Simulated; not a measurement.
# BaTaH6: what a guessed cell relaxes into, part 2 of 3

The task: take a trial cell of BaTaH6 to zero force and stress.

DFT PBE, scalar-relativistic, plane waves, PAW.

## 3. A loose first relaxation

input.yaml

```yaml
crystal:
  lattice:
    - [0.0, 4.1990696, 4.1990696]
    - [4.1990696, 0.0, 4.1990696]
    - [4.1990696, 4.1990696, 0.0]
  atoms:
    - { symbol: Ba, position: [0.0, 0.0, 0.0] }
    - { symbol: Ta, position: [0.5, 0.5, 0.5] }
    - { symbol: H, position: [0.75, 0.25, 0.25] }
    - { symbol: H, position: [0.25, 0.75, 0.75] }
    - { symbol: H, position: [0.25, 0.75, 0.25] }
    - { symbol: H, position: [0.75, 0.25, 0.75] }
    - { symbol: H, position: [0.25, 0.25, 0.75] }
    - { symbol: H, position: [0.75, 0.75, 0.25] }
basis:
  ecutwfc: 420
kpoints:
  mp_grid: { grid: [4, 4, 4] }
hamiltonian:
  xc: pbe
scf:
  occupations: { method: gaussian, width: 0.1 }
  lower_state_search: "off"
output:
  forces: true
  stress: true
  eigenvalues: true
relax:
  adjacent_minimum: "off"
  f_tol: 0.04
  max_steps: 70
  cell: { stress_tol: 0.4 }
```

Launch:

```bash
> dft run input.yaml --threads 1 --pin off --max-ram 2048MiB --backend cpu --events-out ev --progress --plain --runs-dir out
```

The program printed:

```text
Warning: RAYON_NUM_THREADS=1 ignored (pool sized by the plan → 1); use --threads N
Engine: dft, x86_64-unknown-linux-gnu
Pseudopotentials: kind: paw
Pseudopotential: Ba, paw, valence charge 10, recommended cutoff 420 eV (normal), Ba.paw
Pseudopotential: Ta, paw, valence charge 13, recommended cutoff 420 eV (normal), Ta.paw
Pseudopotential: H, paw, valence charge 1, recommended cutoff 420 eV (normal), H.paw
Functional definition: PBE
  parameter kappa = 0.804
  parameter beta = 0.06672455060314922
  exchange = pbe_x(kappa = kappa, mu = beta*pi^2/3)
  correlation = pbe_c(beta = beta)
Crystal: 8 atoms, lattice volume = 148.078 Å³
Basis set: ecut = 420 eV, 2891 PW (Γ), exchange–correlation on 80×80×80 points (8 copies of the dense FFT grid, shifted against one another)
Bands: 23, of which v1, the nominal top of the filled ones, is band 15 counted from 1 (14 counted from 0)
Symmetry: 48 space group operations
Space group: Fm-3m (ITA 225), of the structure as read, at distance tolerance 5.3e-5 Å
k-points: 8 of 64
Non-local potential: Ba, projectors of the file, l = 0: 3, l = 1: 2, l = 2: 2, l = 3: 2
Non-local potential: Ta, projectors of the file, l = 0: 3, l = 1: 2, l = 2: 2, l = 3: 1
Non-local potential: H, projectors of the file, l = 0: 2, l = 1: 1
PAW form: soft (Blöchl's): semilocal exchange-correlation on the pseudo side does not see the compensation charge
PAW one-centre angular grid: Ba, 194 points (default); XC on 64 Gauss nodes
PAW one-centre angular grid: Ta, 590 points (default); XC on 64 Gauss nodes
PAW one-centre angular grid: H, 110 points (default); XC on 64 Gauss nodes
Initial density: superposition of atomic densities (neutral atoms: chi_scale 0, normalization atom), corrected by the library's trained network
Initial wavefunctions: pseudopotential atomic-orbital guess
Functional: x = pbe(κ = 0.804, μ = 0.2195149727645171), c = pbe(β = 0.06672455060314922)
SCF iter   1: F=—  HF=-15972.153724 eV  |F-HF|=—  |Δ(HF+E_count)|=         —  Δρ=5.31e-3  dr2=7.95e-2  ethr=1.77e-3  ⟨swp⟩=6.6  Hψ=1101  notcnv=0  defer=2
preconditioner: auto → LDOS  [metal: Δε(μ)=0.066 eV  Ē_g=8.620 eV  σ=0.100 eV  W_gap=0.36  n_scr=14 (ndim 8)  ℏωp=13.3 eV  f_vac=0.108  D(μ)=8.31/eV (n_scr^D=64)  β→1.0]
SCF iter   2: F=—  HF=-15972.145048 eV  |F-HF|=—  |Δ(HF+E_count)|=   8.68e-3  Δρ=2.28e-3  dr2=7.37e-3  ethr=2.74e-4  ⟨swp⟩=3.1  Hψ=347  notcnv=0  defer=10
SCF iter   3: F=—  HF=-15972.146583 eV  |F-HF|=—  |Δ(HF+E_count)|=   1.53e-3  Δρ=8.92e-4  dr2=3.11e-3  ethr=2.54e-5  ⟨swp⟩=2.5  Hψ=251  notcnv=0  defer=10
SCF iter   4: F=—  HF=-15972.146175 eV  |F-HF|=—  |Δ(HF+E_count)|=   4.08e-4  Δρ=4.33e-4  dr2=5.53e-4  ethr=1.07e-5  ⟨swp⟩=2.1  Hψ=237  notcnv=0  defer=10
SCF iter   5: F=—  HF=-15972.146102 eV  |F-HF|=—  |Δ(HF+E_count)|=   7.36e-5  Δρ=1.50e-4  dr2=9.80e-5  ethr=1.91e-6  ⟨swp⟩=2.2  Hψ=246  notcnv=0  defer=10
SCF iter   6: F=—  HF=-15972.146102 eV  |F-HF|=—  |Δ(HF+E_count)|=   5.66e-7  Δρ=2.77e-5  dr2=1.13e-6  ethr=3.38e-7  ⟨swp⟩=2.4  Hψ=276  notcnv=0  defer=10
SCF iter   7: F=—  HF=-15972.146105 eV  |F-HF|=—  |Δ(HF+E_count)|=   2.75e-6  Δρ=6.80e-6  dr2=1.23e-7  ethr=3.91e-9  ⟨swp⟩=2.0  Hψ=301  notcnv=0  defer=10
SCF iter   8: F=-15972.146105 eV  HF=-15972.146105 eV  |F-HF|=1.22e-8  |Δ(HF+E_count)|=   2.68e-7  Δρ=1.21e-6  dr2=3.61e-9  ethr=3.45e-10  ⟨swp⟩=10.2  Hψ=1017  notcnv=0
SCF 1 converged in 8 iterations: F = -15972.146105 eV  dr2 = 3.61e-9
relax step   1: F+E_penalty+E_count = -15972.14610529 eV  Δ(F+E_penalty+E_count) = +0.000e0 eV  max|allowed force component| = 3.360e0 eV/Å  Δτ_max = 0.0000 Å  P = +0.895 GPa  Ω = 148.078 Å³  (8 SCF iters, dr2 threshold 1.00e-7 eV, accepted)
Crystal: 8 atoms, lattice volume = 148.879 Å³
Initial density: handed on by an earlier stage of this run
Initial wavefunctions: those handed on with the density
SCF iter   1: F=—  HF=-15975.094805 eV  |F-HF|=—  |Δ(HF+E_count)|=         —  Δρ=1.96e-2  dr2=9.11e-1  ethr=3.10e-3  ⟨swp⟩=6.4  Hψ=780  notcnv=0  defer=2
preconditioner: auto → LDOS  [metal: Δε(μ)=0.049 eV  Ē_g=8.952 eV  σ=0.100 eV  W_gap=0.27  n_scr=14 (ndim 8)  ℏωp=13.3 eV  f_vac=0.141  D(μ)=10.35/eV (n_scr^D=112)  β→1.0]
SCF iter   2: F=—  HF=-15974.870610 eV  |F-HF|=—  |Δ(HF+E_count)|=   2.24e-1  Δρ=6.51e-3  dr2=7.54e-2  ethr=3.10e-3  ⟨swp⟩=3.0  Hψ=337  notcnv=0  defer=10
SCF iter   3: F=—  HF=-15974.869907 eV  |F-HF|=—  |Δ(HF+E_count)|=   7.03e-4  Δρ=3.37e-3  dr2=4.43e-2  ethr=2.60e-4  ⟨swp⟩=2.5  Hψ=243  notcnv=0  defer=10
SCF iter   4: F=—  HF=-15974.861687 eV  |F-HF|=—  |Δ(HF+E_count)|=   8.22e-3  Δρ=1.61e-3  dr2=7.44e-3  ethr=1.53e-4  ⟨swp⟩=1.8  Hψ=198  notcnv=0  defer=10
SCF iter   5: F=—  HF=-15974.861115 eV  |F-HF|=—  |Δ(HF+E_count)|=   5.72e-4  Δρ=3.64e-4  dr2=2.03e-4  ethr=2.57e-5  ⟨swp⟩=2.6  Hψ=277  notcnv=0  defer=10
SCF iter   6: F=—  HF=-15974.861281 eV  |F-HF|=—  |Δ(HF+E_count)|=   1.66e-4  Δρ=4.16e-5  dr2=2.91e-6  ethr=6.99e-7  ⟨swp⟩=2.2  Hψ=273  notcnv=0  defer=10
SCF iter   7: F=-15974.861285 eV  HF=-15974.861284 eV  |F-HF|=1.56e-7  |Δ(HF+E_count)|=   2.94e-6  Δρ=7.87e-6  dr2=7.18e-8  ethr=2.76e-9  ⟨swp⟩=11.0  Hψ=1105  notcnv=0
SCF 2 converged in 7 iterations: F = -15974.861285 eV  dr2 = 7.18e-8
relax step   2: F+E_penalty+E_count = -15974.86128455 eV  Δ(F+E_penalty+E_count) = -2.715e0 eV  max|allowed force component| = 1.163e0 eV/Å  Δτ_max = 0.1950 Å  P = +1.824 GPa  Ω = 148.879 Å³  energy of the carried Pulay correction = -4.246e-4 eV  (7 SCF iters, dr2 threshold 8.00e-7 eV, accepted)
Crystal: 8 atoms, lattice volume = 157.939 Å³
Basis set: ecut = 420 eV, 3119 PW (Γ), exchange–correlation on 80×80×80 points (8 copies of the dense FFT grid, shifted against one another)
iter 1 solved again at ethr=2.07e-3 eV; its pass at ethr=3.10e-3 eV (dr2=6.00e-1 eV) is discarded
SCF iter   1: F=—  HF=-15975.446605 eV  |F-HF|=—  |Δ(HF+E_count)|=         —  Δρ=1.39e-2  dr2=6.03e-1  ethr=2.07e-3  ⟨swp⟩=1.6  Hψ=1203  notcnv=0
preconditioner: auto → LDOS  [metal: Δε(μ)=0.045 eV  Ē_g=9.089 eV  σ=0.100 eV  W_gap=0.25  n_scr=14 (ndim 8)  ℏωp=12.9 eV  f_vac=0.192  D(μ)=10.82/eV (n_scr^D=112)  β→1.0]
SCF iter   2: F=—  HF=-15975.302567 eV  |F-HF|=—  |Δ(HF+E_count)|=   1.44e-1  Δρ=6.08e-3  dr2=6.99e-2  ethr=2.07e-3  ⟨swp⟩=3.0  Hψ=318  notcnv=0
SCF iter   3: F=—  HF=-15975.303924 eV  |F-HF|=—  |Δ(HF+E_count)|=   1.36e-3  Δρ=3.34e-3  dr2=4.38e-2  ethr=2.41e-4  ⟨swp⟩=1.9  Hψ=264  notcnv=0  defer=4
SCF iter   4: F=—  HF=-15975.295454 eV  |F-HF|=—  |Δ(HF+E_count)|=   8.47e-3  Δρ=1.19e-3  dr2=3.99e-3  ethr=1.51e-4  ⟨swp⟩=2.2  Hψ=253  notcnv=0  defer=4
SCF iter   5: F=—  HF=-15975.295684 eV  |F-HF|=—  |Δ(HF+E_count)|=   2.30e-4  Δρ=2.94e-4  dr2=2.71e-4  ethr=1.38e-5  ⟨swp⟩=2.4  Hψ=297  notcnv=0  defer=4
SCF iter   6: F=—  HF=-15975.295798 eV  |F-HF|=—  |Δ(HF+E_count)|=   1.14e-4  Δρ=5.03e-5  dr2=6.30e-6  ethr=9.35e-7  ⟨swp⟩=2.4  Hψ=276  notcnv=0  defer=4
SCF iter   7: F=-15975.295812 eV  HF=-15975.295811 eV  |F-HF|=7.69e-7  |Δ(HF+E_count)|=   1.28e-5  Δρ=1.30e-5  dr2=4.44e-7  ethr=2.76e-9  ⟨swp⟩=9.8  Hψ=1130  notcnv=0
SCF 3 converged in 7 iterations: F = -15975.295812 eV  dr2 = 4.44e-7
relax step   3: F+E_penalty+E_count = -15975.29581206 eV  Δ(F+E_penalty+E_count) = -4.345e-1 eV  max|allowed force component| = 1.426e-1 eV/Å  Δτ_max = 0.1082 Å  P = +2.043 GPa  Ω = 157.939 Å³  energy of the carried Pulay correction = -5.072e-3 eV  (7 SCF iters, dr2 threshold 8.00e-7 eV, accepted)
Crystal: 8 atoms, lattice volume = 167.844 Å³
Basis set: ecut = 420 eV, 3287 PW (Γ), exchange–correlation on 80×80×80 points (8 copies of the dense FFT grid, shifted against one another)
iter 1 solved again at ethr=1.97e-4 eV; its pass at ethr=3.10e-3 eV (dr2=5.70e-2 eV) is discarded
SCF iter   1: F=—  HF=-15975.363210 eV  |F-HF|=—  |Δ(HF+E_count)|=         —  Δρ=5.19e-3  dr2=6.01e-2  ethr=1.97e-4  ⟨swp⟩=2.1  Hψ=1336  notcnv=0
preconditioner: auto → LDOS  [metal: Δε(μ)=0.048 eV  Ē_g=9.016 eV  σ=0.100 eV  W_gap=0.27  n_scr=26 (ndim 8)  ℏωp=12.5 eV  f_vac=0.207  D(μ)=10.29/eV (n_scr^D=112)  β→1.0]
SCF iter   2: F=—  HF=-15975.344958 eV  |F-HF|=—  |Δ(HF+E_count)|=   1.83e-2  Δρ=2.18e-3  dr2=5.47e-3  ethr=1.97e-4  ⟨swp⟩=2.0  Hψ=293  notcnv=0
SCF iter   3: F=—  HF=-15975.347588 eV  |F-HF|=—  |Δ(HF+E_count)|=   2.63e-3  Δρ=8.20e-4  dr2=2.28e-3  ethr=1.89e-5  ⟨swp⟩=2.0  Hψ=249  notcnv=0
SCF iter   4: F=—  HF=-15975.347563 eV  |F-HF|=—  |Δ(HF+E_count)|=   2.48e-5  Δρ=5.28e-4  dr2=8.66e-4  ethr=7.85e-6  ⟨swp⟩=1.8  Hψ=209  notcnv=0
SCF iter   5: F=—  HF=-15975.347566 eV  |F-HF|=—  |Δ(HF+E_count)|=   2.68e-6  Δρ=2.19e-4  dr2=1.90e-4  ethr=2.99e-6  ⟨swp⟩=1.8  Hψ=233  notcnv=0
SCF iter   6: F=—  HF=-15975.347524 eV  |F-HF|=—  |Δ(HF+E_count)|=   4.23e-5  Δρ=3.45e-5  dr2=6.29e-6  ethr=6.56e-7  ⟨swp⟩=2.2  Hψ=268  notcnv=0
SCF iter   7: F=-15975.347526 eV  HF=-15975.347526 eV  |F-HF|=1.60e-7  |Δ(HF+E_count)|=   2.17e-6  Δρ=5.56e-6  dr2=1.14e-7  ethr=2.76e-9  ⟨swp⟩=6.6  Hψ=1136  notcnv=0
SCF 4 converged in 7 iterations: F = -15975.347526 eV  dr2 = 1.14e-7
relax step   4: F+E_penalty+E_count = -15975.34752589 eV  Δ(F+E_penalty+E_count) = -5.171e-2 eV  max|allowed force component| = 7.718e-2 eV/Å  Δτ_max = 0.0052 Å  P = -0.085 GPa  Ω = 167.844 Å³  energy of the carried Pulay correction = -9.849e-3 eV  (7 SCF iters, dr2 threshold 8.00e-7 eV, accepted)
Crystal: 8 atoms, lattice volume = 168.259 Å³
iter 1 solved again at ethr=6.63e-6 eV; its pass at ethr=3.10e-3 eV (dr2=1.92e-3 eV) is discarded
SCF iter   1: F=—  HF=-15975.349258 eV  |F-HF|=—  |Δ(HF+E_count)|=         —  Δρ=7.42e-4  dr2=1.93e-3  ethr=6.63e-6  ⟨swp⟩=1.4  Hψ=962  notcnv=0
preconditioner: auto → LDOS  [metal: Δε(μ)=0.051 eV  Ē_g=9.068 eV  σ=0.100 eV  W_gap=0.28  n_scr=26 (ndim 8)  ℏωp=12.5 eV  f_vac=0.183  D(μ)=10.01/eV (n_scr^D=112)  β→1.0]
SCF iter   2: F=—  HF=-15975.348823 eV  |F-HF|=—  |Δ(HF+E_count)|=   4.34e-4  Δρ=3.29e-4  dr2=2.77e-4  ethr=6.63e-6  ⟨swp⟩=1.6  Hψ=213  notcnv=0
SCF iter   3: F=—  HF=-15975.348814 eV  |F-HF|=—  |Δ(HF+E_count)|=   9.73e-6  Δρ=1.88e-4  dr2=1.53e-4  ethr=9.56e-7  ⟨swp⟩=1.6  Hψ=189  notcnv=0
SCF iter   4: F=—  HF=-15975.348786 eV  |F-HF|=—  |Δ(HF+E_count)|=   2.79e-5  Δρ=6.38e-5  dr2=1.32e-5  ethr=5.27e-7  ⟨swp⟩=2.2  Hψ=252  notcnv=0
SCF iter   5: F=—  HF=-15975.348787 eV  |F-HF|=—  |Δ(HF+E_count)|=   1.17e-6  Δρ=1.78e-5  dr2=9.63e-7  ethr=4.53e-8  ⟨swp⟩=2.5  Hψ=289  notcnv=0
SCF iter   6: F=-15975.348787 eV  HF=-15975.348787 eV  |F-HF|=2.55e-8  |Δ(HF+E_count)|=   2.12e-7  Δρ=2.28e-6  dr2=1.21e-8  ethr=1.28e-9  ⟨swp⟩=7.5  Hψ=1019  notcnv=0
SCF 5 converged in 6 iterations: F = -15975.348787 eV  dr2 = 1.21e-8
relax step   5: F+E_penalty+E_count = -15975.34878710 eV  Δ(F+E_penalty+E_count) = -1.261e-3 eV  max|allowed force component| = 6.173e-3 eV/Å  Δτ_max = 0.0060 Å  P = -0.000 GPa  Ω = 168.259 Å³  energy of the carried Pulay correction = -1.004e-2 eV  (6 SCF iters, dr2 threshold 3.72e-7 eV, accepted)
Basis set: ecut = 420 eV, 3287 PW (Γ), exchange–correlation on 90×90×90 points (8 copies of the dense FFT grid, shifted against one another)
Initial wavefunctions: pseudopotential atomic-orbital guess (no wavefunctions were taken with the density)
iter 1 solved again at ethr=3.79e-6 eV; its pass at ethr=3.10e-3 eV (dr2=1.10e-3 eV) is discarded
SCF iter   1: F=—  HF=-15975.352159 eV  |F-HF|=—  |Δ(HF+E_count)|=         —  Δρ=4.79e-4  dr2=2.84e-5  ethr=3.79e-6  ⟨swp⟩=2.1  Hψ=1489  notcnv=0
preconditioner: auto → LDOS  [metal: Δε(μ)=0.052 eV  Ē_g=9.071 eV  σ=0.100 eV  W_gap=0.29  n_scr=26 (ndim 8)  ℏωp=12.5 eV  f_vac=0.182  D(μ)=9.85/eV (n_scr^D=112)  β→1.0]
SCF iter   2: F=—  HF=-15975.363686 eV  |F-HF|=—  |Δ(HF+E_count)|=   1.15e-2  Δρ=2.92e-5  dr2=1.12e-6  ethr=9.79e-8  ⟨swp⟩=2.5  Hψ=285  notcnv=0
SCF iter   3: F=—  HF=-15975.363733 eV  |F-HF|=—  |Δ(HF+E_count)|=   4.69e-5  Δρ=6.81e-6  dr2=1.68e-7  ethr=3.87e-9  ⟨swp⟩=2.1  Hψ=272  notcnv=0
SCF iter   4: F=—  HF=-15975.363734 eV  |F-HF|=—  |Δ(HF+E_count)|=   1.23e-6  Δρ=3.63e-6  dr2=6.49e-8  ethr=5.80e-10  ⟨swp⟩=2.1  Hψ=248  notcnv=0
SCF iter   5: F=—  HF=-15975.363734 eV  |F-HF|=—  |Δ(HF+E_count)|=   8.67e-8  Δρ=2.34e-6  dr2=2.42e-8  ethr=2.24e-10  ⟨swp⟩=2.0  Hψ=239  notcnv=0
SCF iter   6: F=-15975.363734 eV  HF=-15975.363734 eV  |F-HF|=2.24e-9  |Δ(HF+E_count)|=   3.77e-9  Δρ=1.07e-6  dr2=3.92e-9  ethr=1.77e-11  ⟨swp⟩=4.2  Hψ=816  notcnv=0
SCF 6 converged in 6 iterations: F = -15975.363734 eV  dr2 = 3.92e-9
relax step   6: F+E_penalty+E_count = -15975.36373407 eV  Δ(F+E_penalty+E_count) = -1.495e-2 eV  max|allowed force component| = 6.200e-3 eV/Å  Δτ_max = 0.0000 Å  P = +0.069 GPa  Ω = 168.259 Å³  stress off target by 6.91e-2 GPa  SCF on the basis re-selected at this cell (its energy is not comparable with the rows above)  (6 SCF iters)
basis re-selected at this cell: Δ(F+E_penalty+E_count) = -1.495e-2 eV, ΔP = +0.069 GPa vs the last step (what re-selecting the basis moved, of the pressure what is left beyond the Pulay correction that the steps carried, after the strain that the cell walked since its last selection, with what the two solves' SCF thresholds leave and, on support functions, any second-order correction that the steps lacked; it is no measure of the basis error at this ecutwfc). The dense FFT grid was sized anew with the basis: this SCF ran on 45×45×45 points, the steps before it on 40×40×40, so part of this shift can come from that change (see relax.cell in the input reference). This SCF's stress stands 6.91e-2 GPa from its target on what of the cell is left free (relax.cell.stress_tol is 4.00e-1 GPa) and its largest allowed force component is 6.20e-3 eV/Å (relax.f_tol is 4.00e-2 eV/Å): within both
SCF converged after 6 iterations
Free energy (F): -15975.363734 eV
Harris-Foulkes:  -15975.363734 eV  (|F-HF|=2.24e-9)
Internal energy: -15975.314330 eV  (E = F + TS)
E sigma→0 (E₀):  -15975.339032 eV
Entropy (-TS):   -0.049404 eV (-6.176 meV/atom)
Fermi energy:    2.391544 eV
--- Per-component energies (eV) ---
  E_band       = -460.186831
  E_kinetic    = 609.549379
  E_local      = -2073.800589  (includes V_loc(G=0)·N_el)
  E_nonlocal   = 77.245649
  E_hartree    = 740.886444
  E_xc         = -437.062760
  E_vxc        = -404.232422  (∫ρ·V_xc dr)
  E_paw        = -13624.111679  (= ΣΔE_a)
  E_vpaw       = -150.711960  (= ΣTr[D̂ρ^β])
  E_aug_tail   = -0.007265  (compensation charges beyond the density's cutoff)
  E_ewald      = -1268.013509
  E_smearing   = -0.049404  (= −TS)
  E_closure    = -0.000000  (closes the sum)
  Σ components = -15975.363734   (vs F -15975.363734, Δ=0.00e0)
--- Forces (eV/Å), atoms counted from 1 ---
  atom   1  Ba    -0.00000000     0.00000000     0.00000000
  atom   2  Ta     0.00000000    -0.00000000     0.00000000
  atom   3  H      0.00620045     0.00000000     0.00000000
  atom   4  H     -0.00620045    -0.00000000    -0.00000000
  atom   5  H     -0.00000000     0.00620045    -0.00000000
  atom   6  H      0.00000000    -0.00620045     0.00000000
  atom   7  H     -0.00000000     0.00000000     0.00620045
  atom   8  H      0.00000000     0.00000000    -0.00620045
  max |Σ_I F_I| component: 1.73e-18 eV/Å
--- Stress (GPa, compression-positive) ---
        0.069110      -0.000000      -0.000000
       -0.000000       0.069110      -0.000000
       -0.000000      -0.000000       0.069110
  P = ⅓ Tr σ = 0.0691 GPa (0.691 kbar)
--- Band table (eV; the first three rows and the last of 8) ---
  k-point 0: bands = ["-66.8694", "-33.2710", "-33.2710", "-33.2710", "-25.4600", "-10.6872", "-10.6872", "-10.6872", "-3.5244", "-1.9188", "-1.9188", "0.3821", "0.3821", "0.3821", "2.3663", "2.3663", "2.3663", "5.5642", "5.5642", "5.8516", "5.8516", "5.8516", "6.0090"]
  k-point 1: bands = ["-66.8695", "-33.2710", "-33.2710", "-33.2710", "-25.4598", "-10.7001", "-10.6901", "-10.6901", "-3.2878", "-1.7644", "-1.7644", "-0.1696", "0.0278", "0.0278", "2.4251", "2.4753", "2.4753", "5.5614", "5.8112", "5.8112", "6.2831", "6.2831", "6.6984"]
  k-point 2: bands = ["-66.8694", "-33.2710", "-33.2710", "-33.2710", "-25.4596", "-10.7128", "-10.6930", "-10.6930", "-2.9783", "-1.5465", "-1.5465", "-0.7347", "-0.3611", "-0.3611", "2.4870", "2.5891", "2.5891", "5.2623", "5.7616", "5.7616", "7.1461", "7.6102", "7.6102"]
  k-point 7: bands = ["-66.8694", "-33.2710", "-33.2710", "-33.2710", "-25.4595", "-10.6992", "-10.6977", "-10.6977", "-3.1504", "-1.9175", "-1.6301", "-0.4619", "0.0985", "0.0985", "2.4862", "2.4862", "2.6983", "5.5975", "5.5975", "5.6481", "6.0931", "6.3152", "7.8263"]
--- Relaxed structure (5 steps of the walk, 5 accepted, 1 SCFs on fresh bases) ---
  F+E_penalty+E_count = -15975.36373407 eV   max|allowed force component| = 6.200e-3 eV/Å   (the final SCF, on the basis selected at the relaxed cell)
  cell:  # Å, volume = 168.2592 Å³
    - [1.896433778493327e-33, 4.381770215110064, 4.381770215110064]
    - [4.381770215110064, -2.8040469218528543e-33, 4.381770215110064]
    - [4.381770215110064, 4.381770215110064, -2.2929174148030167e-34]
  atoms:
    - { symbol: Ba, position: [1.4717432602611257e-18, -1.8074040038293994e-19, -1.8074040038294572e-19] }
    - { symbol: Ta, position: [0.49999999999999994, 0.49999999999999994, 0.49999999999999994] }
    - { symbol: H, position: [0.7125701292874538, 0.2874298707125461, 0.28742987071254605] }
    - { symbol: H, position: [0.2874298707125461, 0.7125701292874538, 0.7125701292874538] }
    - { symbol: H, position: [0.2874298707125461, 0.7125701292874538, 0.28742987071254605] }
    - { symbol: H, position: [0.7125701292874538, 0.2874298707125461, 0.7125701292874538] }
    - { symbol: H, position: [0.2874298707125461, 0.2874298707125461, 0.7125701292874538] }
    - { symbol: H, position: [0.7125701292874538, 0.7125701292874538, 0.2874298707125461] }
```

Wall time 11 s (1 thread of AMD EPYC 7B13 (Zen 3), shared host); peak memory 0.49 GiB.

Step by step:

```csv
step,E - E(step 1) (eV/cell),largest force component (eV/Å),pressure (GPa),volume (Å³)
1,0.0000,3.3598,0.89,148.08
2,-2.7152,1.1631,1.82,148.88
3,-3.1497,0.1426,2.04,157.94
4,-3.2014,0.0772,-0.08,167.84
5,-3.2027,0.0062,0.00,168.26
6,-3.2176,0.0062,0.07,168.26
```

Step 1 is the start. Step 6 repeats the geometry before it on a plane-wave basis chosen anew for that cell, so its energy need not be comparable with the rows above.

Lengths and angles in the start's conventional setting:

|  | before | after | change |
| --- | --- | --- | --- |
| a (Å) | 8.398 | 8.764 | +4.4 % |
| b (Å) | 8.398 | 8.764 | +4.4 % |
| c (Å) | 8.398 | 8.764 | +4.4 % |
| volume (Å³/atom) | 18.51 | 21.03 | +13.6 % |
| shortest distance (Å) | 2.100 | 1.863 | -11.3 % |
| space group (0.01 Å) | Fm-3m | Fm-3m | same |

The run keeps the 48 symmetry operations of the start, so it could not have lowered the symmetry.

(Continued in part 3 of 3.)
